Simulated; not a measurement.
# CHBFN: atomisation energy from a Python script

How much energy holds CHBFN together? The task is an atomisation energy, for CHBFN. SMILES: N#CBF.

All numbers are computed with an electronic-structure code, driven from Python. Level of theory: B3LYP+D4/aug-cc-pVDZ.

### Step 1. Starting point

Bond lengths: N1–C2 1.210 Å, C2–B3 1.555 Å, B3–F4 1.351 Å, B3–H5 1.193 Å. Angles: N1–C2–B3 178.4°, C2–B3–F4 121.3°, C2–B3–H5 118.1°, F4–B3–H5 120.3°.

chbfn.xyz, read by the script:

```xyz
5

N     0.73480   -1.34680    1.52050
C     0.31830   -0.57620    0.68610
B    -0.19370    0.39400   -0.41610
F    -1.25490    0.07960   -1.19120
H     0.44530    1.37570   -0.64070
```

### Step 2. Script

The input, tae_chbfn.py:

```python
# -*- coding: utf-8 -*-
"""Atomisation energy of CHBFN at the given geometry."""

from collections import Counter

import dft as az


def energy(molecule, charge=0, unpaired=0):
    calc = (
        molecule.calculation()
        .basis(gaussian="aug-cc-pVDZ")  # the orbital basis, by name
        .functional("b3lyp", dispersion="d4")
    )
    if charge:
        calc = calc.charge(charge)
    if unpaired:
        calc = calc.spin("collinear", total=unpaired)
    return calc.run(threads=1, backend="cpu").report["free_energy_ev"]

geometry = az.Crystal.molecule_from_extxyz("chbfn.xyz")

# Hund ground states
unpaired = {"N": 3, "C": 2, "B": 1, "F": 1, "H": 1}
counts = Counter(site.symbol for site in geometry.cartesian_sites)
atom_energy = {s: energy(az.Crystal.molecule().atom(s, (0, 0, 0)), 0, unpaired[s]) for s in counts}
whole = energy(geometry, 0, 0)
for s, e in atom_energy.items():
    print(f"{s:2s} x{counts[s]}  {e:14.5f} eV")
print(f"CHBFN: {whole:.5f} eV")
split = sum(counts[s] * e for s, e in atom_energy.items()) - whole
print(f"atomisation energy (no zero-point term): {96.485332 * split:.1f} kJ/mol, {split / sum(counts.values()):.3f} eV an atom")
```

### Step 3. The run

On the command line:

```bash
$ python tae_chbfn.py
```

Log:

```text
N  x1     -1485.57406 eV
C  x1     -1030.06513 eV
B  x1      -671.07584 eV
F  x1     -2714.04987 eV
H  x1       -13.65079 eV
CHBFN: -5937.76880 eV
atomisation energy (no zero-point term): 2253.2 kJ/mol, 4.671 eV an atom
```

Wall time 3 s (1 thread of Arm Neoverse V2, shared host); peak memory 0.22 GiB.

### Step 4. The runs side by side

From the records of these 6 runs:

```
run  system  unpaired or total moment  energy (eV)  <S²>  SCF cycles  CPU time (s)
  1       N                         3   -1485.5741  3.75          10          0.13
  2       C                         2   -1030.0651  2.00          11          0.15
  3       B                         1    -671.0758  0.75          12          0.16
  4       F                         1   -2714.0499  0.75          11          0.13
  5       H                         1     -13.6508  0.75          10          0.06
  6   CHBFN                   not set   -5937.7688  0.00          15             2
```

Totals carry meaning only in balanced differences at one level of theory.

### Step 5. Summary of results

| quantity | value |
| --- | --- |
| atomisation energy, no zero point | 2253.2 kJ/mol |
| runs compared | 6 |

What this shows: Zero-point motion and spin-orbit terms of the atoms are left out, and both would lower it. 2253.2 kJ/mol from the electronic energies, without the zero-point term. Reading the output:
- The geometry is a force-field or estimated start, not a minimum of this method, and the basis set is short of its limit. All parts are taken at fixed geometry, without zero-point energy.
- b3lyp holds the VWN-RPA fit, as in Gaussian; the form of ORCA and Turbomole is b3lyp5.
